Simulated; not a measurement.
# Lu3Si2Br: from a guess to a relaxed structure

The task: take a trial cell of Lu3Si2Br to zero force and stress.

Computed with an electronic-structure code (DFT PBE, scalar-relativistic, plane waves, PAW, unless a step's input says otherwise).

### 1 Starting point

Symmetry: P6/mmm, No. 191, hexagonal system. Conventional cell: a = 4.718 Å, b = 4.718 Å, c = 8.169 Å, α = 90.00°, β = 90.00°, γ = 120.00°. Lu (site symmetry -6m2) is surrounded by 6 Lu at 2.72 Å. Around Lu (site symmetry 6/mmm) lie 6 Lu at 2.72 Å. Si (site symmetry -6m2) has 3 Si at 2.72 Å and 3 Br at 2.72 Å as nearest neighbours. Br (site symmetry 6/mmm) is surrounded by 6 Si at 2.72 Å.

As a file:

```
Lu Si Br
1.0
     4.71775    0.00000    0.00000
    -2.35887    4.08569    0.00000
     0.00000    0.00000    8.16912
Lu Si Br
3 2 1
Cartesian
  0.0000 2.7238 0.0000
  2.3589 1.3619 0.0000
  0.0000 0.0000 0.0000
  0.0000 2.7238 4.0846
  2.3589 1.3619 4.0846
  0.0000 0.0000 4.0846
```

The cell is invented: random cell by space group and Wyckoff sites (P6/mmm, No. 191). Its size is a rough estimate.

### 2 Probe: one point on a coarse mesh

Input file input.yaml:

```yaml
crystal:
  lattice:
    - [4.71774818, 0.0, 0.0]
    - [-2.35887409, 4.08568977, 0.0]
    - [0.0, 0.0, 8.16911918]
  atoms:
    - { symbol: Lu, position: [0.33333333, 0.66666667, 0.0] }
    - { symbol: Lu, position: [0.66666667, 0.33333333, 0.0] }
    - { symbol: Lu, position: [0.0, 0.0, 0.0] }
    - { symbol: Si, position: [0.33333333, 0.66666667, 0.5] }
    - { symbol: Si, position: [0.66666667, 0.33333333, 0.5] }
    - { symbol: Br, position: [0.0, 0.0, 0.5] }
basis:
  ecutwfc: 420
kpoints:
  mp_grid: { grid: [6, 6, 2] }
hamiltonian:
  xc: pbe
scf:
  occupations: { method: gaussian, width: 0.1 }
  lower_state_search: "off"
output:
  forces: true
  stress: true
  eigenvalues: true
```

Started as:

```console
$ dft run input.yaml --threads 1 --pin off --max-ram 2560MiB --backend cpu --events-out ev --progress --plain --runs-dir out
```

Log, shortened:

```text
[...]
SCF converged after 11 iterations
Free energy (F): -48241.956732 eV
[...]
E sigma→0 (E₀):  -48241.934096 eV
Entropy (-TS):   -0.045273 eV (-7.546 meV/atom)
Fermi energy:    9.862622 eV
[...]
--- Forces (eV/Å), atoms counted from 1 ---
  atom   1  Lu     0.00000000    -0.00000000     0.00000000
  atom   2  Lu     0.00000000     0.00000000     0.00000000
  atom   3  Lu    -0.00000000     0.00000000     0.00000000
  atom   4  Si     0.00000000    -0.00000000     0.00000000
  atom   5  Si     0.00000000     0.00000000     0.00000000
  atom   6  Br    -0.00000000    -0.00000000     0.00000000
[...]
--- Stress (GPa, compression-positive) ---
       22.011045       0.000000       0.000000
        0.000000      22.011045       0.000000
        0.000000       0.000000      -7.828524
  P = ⅓ Tr σ = 12.0645 GPa (120.645 kbar)
--- Band table (eV; the first three rows and the last of 14) ---
[...]
```

It took 12 s on 1 thread of AMD EPYC 7R43 (Zen 3), shared host; peak memory 0.5 GiB.

From the probe: pressure 12.1 GPa, largest force 0.00 eV/Å, gap on this mesh none (metal). A guess like this is first relaxed loosely on the coarse mesh.

[end of part 1 of 4]
